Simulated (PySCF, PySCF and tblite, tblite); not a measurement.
# C₈H₁₃O−: conformers and averaged spectra, part 2 of 3

PySCF and tblite. Atoms count from 0.

## 4. GFN2-xTB relaxation, conformer 5

Job settings and geometry (Å):

```
{"job": {"xc": "GFN2-xTB", "basis": "xTB", "kind": "relax"}, "charge": -1, "multiplicity": 1}
C      2.792500    -1.065500     0.387000
C      1.838700    -0.579800    -0.722800
C      0.749800     0.355000    -0.191400
C     -0.269800    -0.295600     0.703500
C     -1.513900     0.129300     0.487300
C     -2.759900    -0.275300     1.179300
C     -1.551200     1.143900    -0.638500
C     -0.127200     1.095800    -1.276100
O     -0.204400     0.412700    -2.420600
H      3.240800    -0.216800     0.910300
H      3.582400    -1.673300    -0.044500
H      2.257200    -1.680100     1.128200
H      1.401800    -1.463800    -1.189600
H      2.449800    -0.059200    -1.467100
H      1.228500     1.145500     0.411100
H     -0.006700    -1.018000     1.485900
H     -2.550900    -1.006500     1.970800
H     -3.231800     0.588200     1.648400
H     -3.463800    -0.718800     0.483600
H     -1.731900     2.135900    -0.200300
H     -2.368200     0.933000    -1.336000
H      0.228100     2.132700    -1.309500
```

What it wrote:

```text
step      E/eV     max force
  0    -761.04031    2.935
  1    -761.19941    0.831
  2    -761.24088    0.605
  3    -761.25875    0.427
  4    -761.27000    0.346
  5    -761.28279    0.238
  6    -761.28929    0.190
  7    -761.29196    0.153
  8    -761.29490    0.142
  9    -761.29675    0.118
 10    -761.29830    0.094
 11    -761.29933    0.071
 12    -761.30024    0.092
 13    -761.30125    0.095
 14    -761.30229    0.090
 15    -761.30311    0.062
 16    -761.30368    0.050
 17    -761.30413    0.044
 18    -761.30453    0.045
 19    -761.30488    0.047
 20    -761.30518    0.040
 21    -761.30549    0.040
 22    -761.30549    0.040
 23    -761.30565    0.030
 24    -761.30595    0.042
 25    -761.30607    0.042
 26    -761.30628    0.047
 27    -761.30650    0.050
 28    -761.30667    0.040
 29    -761.30692    0.043
 30    -761.30718    0.040
 31    -761.30743    0.035
 32    -761.30766    0.042
 33    -761.30790    0.044
 34    -761.30817    0.045
 35    -761.30845    0.048
 36    -761.30872    0.050
 37    -761.30899    0.046
 38    -761.30930    0.047
 39    -761.30963    0.053
 40    -761.30994    0.042
 41    -761.31019    0.042
 42    -761.31041    0.036
 43    -761.31062    0.038
 44    -761.31081    0.036
 45    -761.31094    0.026
 46    -761.31103    0.025
 47    -761.31111    0.027
 48    -761.31118    0.026
 49    -761.31124    0.026
 50    -761.31130    0.025
 51    -761.31138    0.023
 52    -761.31149    0.032
 53    -761.31159    0.027
 54    -761.31166    0.020
 55    -761.31171    0.020
 56    -761.31175    0.018
 57    -761.31182    0.026
 58    -761.31189    0.025
 59    -761.31198    0.025
 60    -761.31208    0.038
 61    -761.31222    0.041
 62    -761.31240    0.042
 63    -761.31259    0.035
 64    -761.31273    0.021
 65    -761.31281    0.030
 66    -761.31287    0.027
 67    -761.31294    0.017
 68    -761.31299    0.015
 69    -761.31303    0.012
 70    -761.31305    0.010
 71    -761.31307    0.009
 72    -761.31310    0.009
 73    -761.31312    0.009
 74    -761.31314    0.010
 75    -761.31316    0.011
 76    -761.31319    0.012
 77    -761.31322    0.013
 78    -761.31326    0.018
 79    -761.31330    0.023
 80    -761.31334    0.020
 81    -761.31338    0.013
 82    -761.31341    0.011
 83    -761.31345    0.014
 84    -761.31348    0.018
 85    -761.31353    0.016
 86    -761.31357    0.015
 87    -761.31360    0.011
 88    -761.31362    0.010
 89    -761.31363    0.010
 90    -761.31365    0.011
 91    -761.31367    0.014
 92    -761.31370    0.015
 93    -761.31373    0.014
 94    -761.31375    0.011
 95    -761.31377    0.009
 96    -761.31378    0.009
 97    -761.31379    0.008
 98    -761.31380    0.005
 99    -761.31381    0.004
100    -761.31381    0.006
101    -761.31381    0.007
102    -761.31382    0.005
103    -761.31382    0.004
```

The energy fell by 0.274 eV, and the atoms moved 0.12 Å (root mean square).

## 5. Shieldings, conformer 1: B3LYP/pcSseg-1 in dichloromethane

Job settings and geometry (Å):

```
{"job": {"xc": "B3LYP", "basis": "pcSseg-1", "solvent": "dichloromethane", "kind": "nmr", "pop": true}, "charge": -1, "multiplicity": 1}
C      2.710064     1.000713     0.565453
C      1.501589     0.131277     0.890950
C      0.827378    -0.467340    -0.341540
C     -0.163039     0.440858    -0.981505
C     -1.406268     0.202629    -0.575950
C     -2.649932     0.910099    -1.022812
C     -1.459377    -0.930054     0.392841
C     -0.084885    -1.710350     0.142410
O      0.377439    -2.432529     1.106629
H      3.167429     1.392171     1.475936
H      2.418766     1.845956    -0.059102
H      3.461672     0.424156     0.027414
H      0.769182     0.719522     1.449731
H      1.788270    -0.723215     1.514445
H      1.604440    -0.803417    -1.039867
H      0.118962     1.195035    -1.709641
H     -3.144540     1.390232    -0.174990
H     -2.420626     1.672848    -1.767984
H     -3.356176     0.199061    -1.456373
H     -2.336218    -1.569790     0.254604
H     -1.455724    -0.580510     1.429367
H     -0.278817    -2.287968    -0.836025
```

What it wrote:

```text
coarse grid: 17840 points
cycle   1  E = -387.5968123115  dE =  1.023e+00  |g| = 1.066e+00  |ddm| = 4.213e+00
cycle   2  E = -386.5499724150  dE =  1.047e+00  |g| = 2.292e+00  |ddm| = 8.062e+00
cycle   3  E = -387.8011699105  dE = -1.251e+00  |g| = 4.119e-01  |ddm| = 7.452e+00
cycle   4  E = -387.8374184023  dE = -3.625e-02  |g| = 1.403e-01  |ddm| = 7.397e-01
cycle   5  E = -387.8422627101  dE = -4.844e-03  |g| = 2.761e-02  |ddm| = 1.702e-01
cycle   6  E = -387.8424008683  dE = -1.382e-04  |g| = 1.360e-02  |ddm| = 4.269e-02
cycle   7  E = -387.8424429453  dE = -4.208e-05  |g| = 2.630e-03  |ddm| = 1.415e-02
cycle   8  E = -387.8424443661  dE = -1.421e-06  |g| = 1.228e-03  |ddm| = 3.611e-03
final grid: 170712 points
cycle   9  E = -387.9281690560  dE = -5.923e-05  |g| = 7.237e-03  |ddm| = 4.625e-02
cycle  10  E = -387.9281581024  dE =  1.095e-05  |g| = 9.958e-03  |ddm| = 1.718e-02
cycle  11  E = -387.9281815662  dE = -2.346e-05  |g| = 1.649e-03  |ddm| = 1.266e-02
cycle  12  E = -387.9281821052  dE = -5.390e-07  |g| = 1.628e-04  |ddm| = 2.317e-03
cycle  13  E = -387.9281821103  dE = -5.139e-09  |g| = 6.624e-05  |ddm| = 2.560e-04
cycle  14  E = -387.9281821112  dE = -8.968e-10  |g| = 2.188e-05  |ddm| = 8.238e-05
converged SCF energy = -387.9281821112

GIAO shielding tensors (ppm)
atom      isotropic    diamagn.    paramagn.     s11        s22        s33       span
  0 C      164.393     245.478     -81.085    148.780    162.525    181.875     33.096
  1 C      153.534     246.908     -93.373    143.381    155.816    161.407     18.026
  2 C      116.883     250.517    -133.634    105.800    111.670    133.179     27.379
  3 C       44.540     254.837    -210.297    -59.244     62.266    130.597    189.841
  4 C       34.425     261.786    -227.361    -78.494     41.373    140.396    218.890
  5 C      158.390     244.982     -86.592    143.641    147.761    183.767     40.127
  6 C      125.321     250.784    -125.463     97.263    120.468    158.231     60.968
  7 C       77.831     235.955    -158.125     30.699     62.814    139.979    109.280
  8 O      225.829     401.021    -175.191    129.879    259.858    287.751    157.871
  9 H       30.622      28.173       2.449     25.941     28.085     37.841     11.899
 10 H       30.704      31.069      -0.365     25.910     30.169     36.033     10.124
 11 H       31.195      29.885       1.310     27.548     28.928     37.110      9.561
 12 H       31.496      33.325      -1.829     26.670     32.482     35.336      8.666
 13 H       29.207      33.000      -3.793     24.217     29.635     33.769      9.553
 14 H       30.686      35.034      -4.348     27.046     30.442     34.571      7.526
 15 H       25.747      35.141      -9.394     24.080     24.915     28.244      4.164
 16 H       30.020      28.565       1.455     26.258     28.119     35.683      9.425
 17 H       29.994      29.498       0.497     26.100     28.954     34.929      8.829
 18 H       30.080      27.847       2.233     26.311     28.211     35.719      9.408
 19 H       30.025      32.301      -2.276     27.743     29.159     33.173      5.430
 20 H       30.762      33.128      -2.366     28.260     30.488     33.540      5.280
 21 H       25.685      30.198      -4.514     22.502     25.728     28.825      6.323
```

It took 48 s on 1 thread of AMD EPYC 7B13, shared host; peak memory 1.1 GiB.

In short: HOMO -3.83 eV, LUMO 1.22 eV.

The fields below are evaluated on a grid from the run's orbitals.

Frontier orbitals at B3LYP/pcSseg-1, with the share of their density that lies nearest to each atom:

```tsv
orbital	energy (eV)	lies on
HOMO	-3.83	O8 68 %; H21 12 %; C6 9 %
LUMO	1.22	C3, C4 about 26 % each; H15 8 %
```

ELF in a plane through or near 8 of the atoms.

Ten even steps from '0' (0.00) to '9' (1.00):
```
0000000000000000000000000000
0000000000000000000000000000
0000000000013321000000000000
0000000000256763000000000000
0000000001587874001200000000
0000000001583761039982000000
0000000242046646589996000000
0000000599601469459982000000
0000000289732336236410000000
0000001154285202895103650000
0000135488563346427669991000
0000256617310478779338871000
0000135478200466545115420000
0000013999800232016985100000
0000002999800000018996100000
0000000366100000004772000000
0000000000000000000000000000
0000000000000000000000000000
0000000000000000000000000000
0000000000000000000000000000
```
The map spans 12.4 Å across and 10.5 Å up, centred on the molecule. Atoms in the plane (x, y in Å): C0 (-2.8, -0.8), C1 (-1.7, 0.1), C4 (1.5, -0.3), C5 (2.8, -1.1), C6 (1.3, 1.1), O8 (-0.5, 2.7), H10 (-2.4, -1.8), H19 (2.3, 1.7).

log10 of the density (e/Å³) in the same plane.

Ten even steps from '0' (-4.0) to '9' (1.3):
```
0000000000000000000000000000
0000000000022211000000000000
0000000001344443200000000000
0000000013456654321110000000
0000000124578875433322100000
0000001234689876555543200000
0000013455567777777754210000
0000123566666777887754320000
0001234567766667887654321000
0012345677877666777655542100
0023467777776667887777653200
0023567987655667777997653200
0023467787645566667887643100
0012446777544455556776542100
0001234565533333345665431000
0000123343322222234443320000
0000001121100000112222100000
0000000000000000000110000000
0000000000000000000000000000
0000000000000000000000000000
```
The map spans 12.4 Å across and 10.5 Å up, centred on the molecule. Atoms in the plane (x, y in Å): C0 (-2.8, -0.8), C1 (-1.7, 0.1), C4 (1.5, -0.3), C5 (2.8, -1.1), C6 (1.3, 1.1), O8 (-0.5, 2.7), H10 (-2.4, -1.8), H19 (2.3, 1.7).

On the surface of density 0.002 e/bohr³ the electrostatic potential runs from -7.44 V near O8 to -2.09 V near H17.

## 6. Shieldings, conformer 2: B3LYP/pcSseg-1 in dichloromethane

Job settings and geometry (Å):

```
{"job": {"xc": "B3LYP", "basis": "pcSseg-1", "solvent": "dichloromethane", "kind": "nmr", "pop": false}, "charge": -1, "multiplicity": 1}
C      2.836784    -0.690580     0.430132
C      1.674927     0.283974     0.557140
C      0.731726     0.159660    -0.644590
C     -0.389020     1.140730    -0.552928
C     -1.504157     0.602506    -0.072766
C     -2.816860     1.292309     0.144829
C     -1.330361    -0.852421     0.203358
C     -0.050992    -1.249749    -0.668600
O      0.582076    -2.326862    -0.330842
H      3.491360    -0.409515    -0.395270
H      2.384786    -1.663568     0.219063
H      3.426967    -0.735168     1.346878
H      2.037212     1.321109     0.644694
H      1.112590     0.052116     1.464183
H      1.323313     0.292186    -1.560241
H     -0.274473     2.179594    -0.846284
H     -2.754807     2.346697    -0.126866
H     -3.597798     0.821888    -0.456071
H     -3.118537     1.219277     1.192124
H     -2.209914    -1.447341    -0.058860
H     -1.096843    -1.043221     1.255018
H     -0.468389    -1.274234    -1.744951
```

What it wrote:

```text
coarse grid: 17840 points
cycle   1  E = -387.5922750090  dE =  1.029e+00  |g| = 1.066e+00  |ddm| = 4.208e+00
cycle   2  E = -386.4849867782  dE =  1.107e+00  |g| = 2.344e+00  |ddm| = 8.427e+00
cycle   3  E = -387.7981540155  dE = -1.313e+00  |g| = 4.062e-01  |ddm| = 7.855e+00
cycle   4  E = -387.8330065595  dE = -3.485e-02  |g| = 1.456e-01  |ddm| = 7.289e-01
cycle   5  E = -387.8381298136  dE = -5.123e-03  |g| = 3.013e-02  |ddm| = 1.729e-01
cycle   6  E = -387.8383017568  dE = -1.719e-04  |g| = 1.386e-02  |ddm| = 4.688e-02
cycle   7  E = -387.8383452731  dE = -4.352e-05  |g| = 2.408e-03  |ddm| = 1.466e-02
cycle   8  E = -387.8383464109  dE = -1.138e-06  |g| = 1.217e-03  |ddm| = 3.557e-03
final grid: 170712 points
cycle   9  E = -387.9251528690  dE = -5.488e-05  |g| = 7.806e-03  |ddm| = 4.097e-02
cycle  10  E = -387.9251390739  dE =  1.380e-05  |g| = 1.113e-02  |ddm| = 1.996e-02
cycle  11  E = -387.9251671360  dE = -2.806e-05  |g| = 1.797e-03  |ddm| = 1.452e-02
cycle  12  E = -387.9251677520  dE = -6.160e-07  |g| = 1.705e-04  |ddm| = 2.495e-03
cycle  13  E = -387.9251677576  dE = -5.596e-09  |g| = 7.602e-05  |ddm| = 3.294e-04
cycle  14  E = -387.9251677588  dE = -1.209e-09  |g| = 2.471e-05  |ddm| = 1.123e-04
cycle  15  E = -387.9251677589  dE = -1.450e-10  |g| = 4.795e-06  |ddm| = 3.477e-05
converged SCF energy = -387.9251677589

GIAO shielding tensors (ppm)
atom      isotropic    diamagn.    paramagn.     s11        s22        s33       span
  0 C      171.114     246.515     -75.401    154.468    178.111    180.762     26.293
  1 C      151.670     245.745     -94.075    135.206    151.364    168.440     33.234
  2 C      124.519     250.728    -126.209    110.373    124.206    138.980     28.607
  3 C       44.426     254.956    -210.530    -56.263     65.020    124.520    180.783
  4 C       35.674     262.097    -226.423    -77.693     42.862    141.854    219.547
  5 C      158.688     244.544     -85.856    144.282    147.906    183.875     39.593
  6 C      126.385     251.405    -125.021     97.963    119.554    161.637     63.674
  7 C       75.936     234.260    -158.324     31.431     56.624    139.753    108.323
  8 O      226.208     399.810    -173.602    140.785    261.088    276.750    135.965
  9 H       31.730      29.965       1.764     27.738     29.803     37.649      9.912
 10 H       26.200      30.862      -4.662     16.311     27.338     34.950     18.639
 11 H       31.622      28.673       2.948     27.109     29.256     38.501     11.392
 12 H       30.479      31.709      -1.230     25.160     30.537     35.742     10.582
 13 H       30.181      32.824      -2.644     27.020     30.918     32.603      5.583
 14 H       30.308      34.709      -4.401     26.512     30.365     34.048      7.536
 15 H       26.223      34.888      -8.665     24.585     25.964     28.119      3.534
 16 H       30.048      28.969       1.079     26.170     28.904     35.069      8.898
 17 H       30.101      27.737       2.365     26.330     28.218     35.756      9.425
 18 H       30.043      28.287       1.756     26.220     28.307     35.601      9.380
 19 H       29.976      32.622      -2.646     27.847     29.172     32.909      5.062
 20 H       30.246      33.182      -2.936     27.734     30.476     32.529      4.795
 21 H       25.375      30.047      -4.672     21.992     25.731     28.403      6.411
```

Wall time 36 s (1 thread of AMD EPYC 7B13, shared host); peak memory 1.2 GiB.

In short: HOMO -3.76 eV, LUMO 1.29 eV.

## 7. Shieldings, conformer 3: B3LYP/pcSseg-1 in dichloromethane

Job settings and geometry (Å):

```
{"job": {"xc": "B3LYP", "basis": "pcSseg-1", "solvent": "dichloromethane", "kind": "nmr", "pop": false}, "charge": -1, "multiplicity": 1}
C      3.111265    -0.363441    -0.293873
C      1.715150    -0.945248    -0.469900
C      0.639478    -0.046324     0.123870
C     -0.651983    -0.749031     0.372530
C     -1.712088    -0.019357     0.045668
C     -3.151269    -0.426423     0.135481
C     -1.313481     1.317176    -0.483086
C      0.214600     1.123033    -0.915393
O      0.408478     0.857223    -2.164368
H      3.865096    -0.996856    -0.764959
H      3.362364    -0.257808     0.763613
H      3.142348     0.618269    -0.758145
H      1.671006    -1.952943    -0.036894
H      1.486773    -1.000684    -1.539538
H      0.999055     0.422216     1.052582
H     -0.687003    -1.766127     0.748985
H     -3.246905    -1.438668     0.529251
H     -3.706750     0.254701     0.785697
H     -3.612919    -0.390916    -0.852660
H     -1.391914     2.090368     0.291137
H     -1.914954     1.621688    -1.343133
H      0.763243     2.068538    -0.550151
```

What it wrote:

```text
coarse grid: 17840 points
cycle   1  E = -387.5893498119  dE =  1.024e+00  |g| = 1.075e+00  |ddm| = 4.213e+00
cycle   2  E = -386.4063481054  dE =  1.183e+00  |g| = 2.400e+00  |ddm| = 8.637e+00
cycle   3  E = -387.8023241200  dE = -1.396e+00  |g| = 3.999e-01  |ddm| = 8.066e+00
cycle   4  E = -387.8351364714  dE = -3.281e-02  |g| = 1.489e-01  |ddm| = 6.622e-01
cycle   5  E = -387.8406138899  dE = -5.477e-03  |g| = 2.686e-02  |ddm| = 1.733e-01
cycle   6  E = -387.8407406374  dE = -1.267e-04  |g| = 1.343e-02  |ddm| = 4.001e-02
cycle   7  E = -387.8407816063  dE = -4.097e-05  |g| = 2.745e-03  |ddm| = 1.433e-02
cycle   8  E = -387.8407831276  dE = -1.521e-06  |g| = 1.261e-03  |ddm| = 3.870e-03
final grid: 170712 points
cycle   9  E = -387.9269205930  dE = -5.564e-05  |g| = 7.692e-03  |ddm| = 4.721e-02
cycle  10  E = -387.9269086635  dE =  1.193e-05  |g| = 1.060e-02  |ddm| = 1.769e-02
cycle  11  E = -387.9269346263  dE = -2.596e-05  |g| = 1.794e-03  |ddm| = 1.258e-02
cycle  12  E = -387.9269352600  dE = -6.337e-07  |g| = 1.244e-04  |ddm| = 2.235e-03
cycle  13  E = -387.9269352630  dE = -2.932e-09  |g| = 6.329e-05  |ddm| = 2.429e-04
cycle  14  E = -387.9269352638  dE = -8.605e-10  |g| = 2.033e-05  |ddm| = 8.703e-05
converged SCF energy = -387.9269352638

GIAO shielding tensors (ppm)
atom      isotropic    diamagn.    paramagn.     s11        s22        s33       span
  0 C      164.897     245.463     -80.566    148.458    163.468    182.766     34.309
  1 C      157.880     246.977     -89.097    138.486    160.178    174.975     36.488
  2 C      117.585     250.304    -132.720    101.466    122.874    128.413     26.947
  3 C       43.444     254.918    -211.475    -51.064     74.224    107.172    158.236
  4 C       34.097     262.867    -228.769    -76.389     39.815    138.866    215.255
  5 C      159.392     244.854     -85.462    144.522    149.978    183.676     39.154
  6 C      118.402     252.127    -133.724     83.817    118.245    153.145     69.328
  7 C       88.185     234.520    -146.335     66.179     69.342    129.036     62.857
  8 O      225.508     403.408    -177.901    122.477    253.376    300.670    178.193
  9 H       30.852      27.493       3.360     26.335     27.978     38.244     11.909
 10 H       31.036      30.059       0.978     26.997     29.213     36.899      9.903
 11 H       30.753      30.534       0.219     25.850     30.377     36.032     10.182
 12 H       31.068      32.454      -1.386     25.180     31.230     36.793     11.614
 13 H       29.127      32.946      -3.819     25.810     28.746     32.825      7.014
 14 H       30.201      35.151      -4.950     26.466     30.410     33.728      7.263
 15 H       26.572      35.613      -9.041     24.173     26.402     29.143      4.970
 16 H       29.770      29.566       0.203     25.433     28.914     34.962      9.528
 17 H       29.965      27.868       2.097     26.084     27.945     35.866      9.782
 18 H       30.004      28.347       1.657     26.323     28.446     35.243      8.921
 19 H       29.117      32.613      -3.496     26.821     27.521     33.010      6.189
 20 H       30.527      32.661      -2.134     27.712     29.988     33.882      6.171
 21 H       25.332      30.356      -5.024     21.918     23.291     30.787      8.869
```

It took 35 s on 1 thread of AMD EPYC 7B13, shared host; peak memory 1.2 GiB.

Key values: HOMO -3.84 eV, LUMO 1.37 eV.

[end of part 2 of 3]
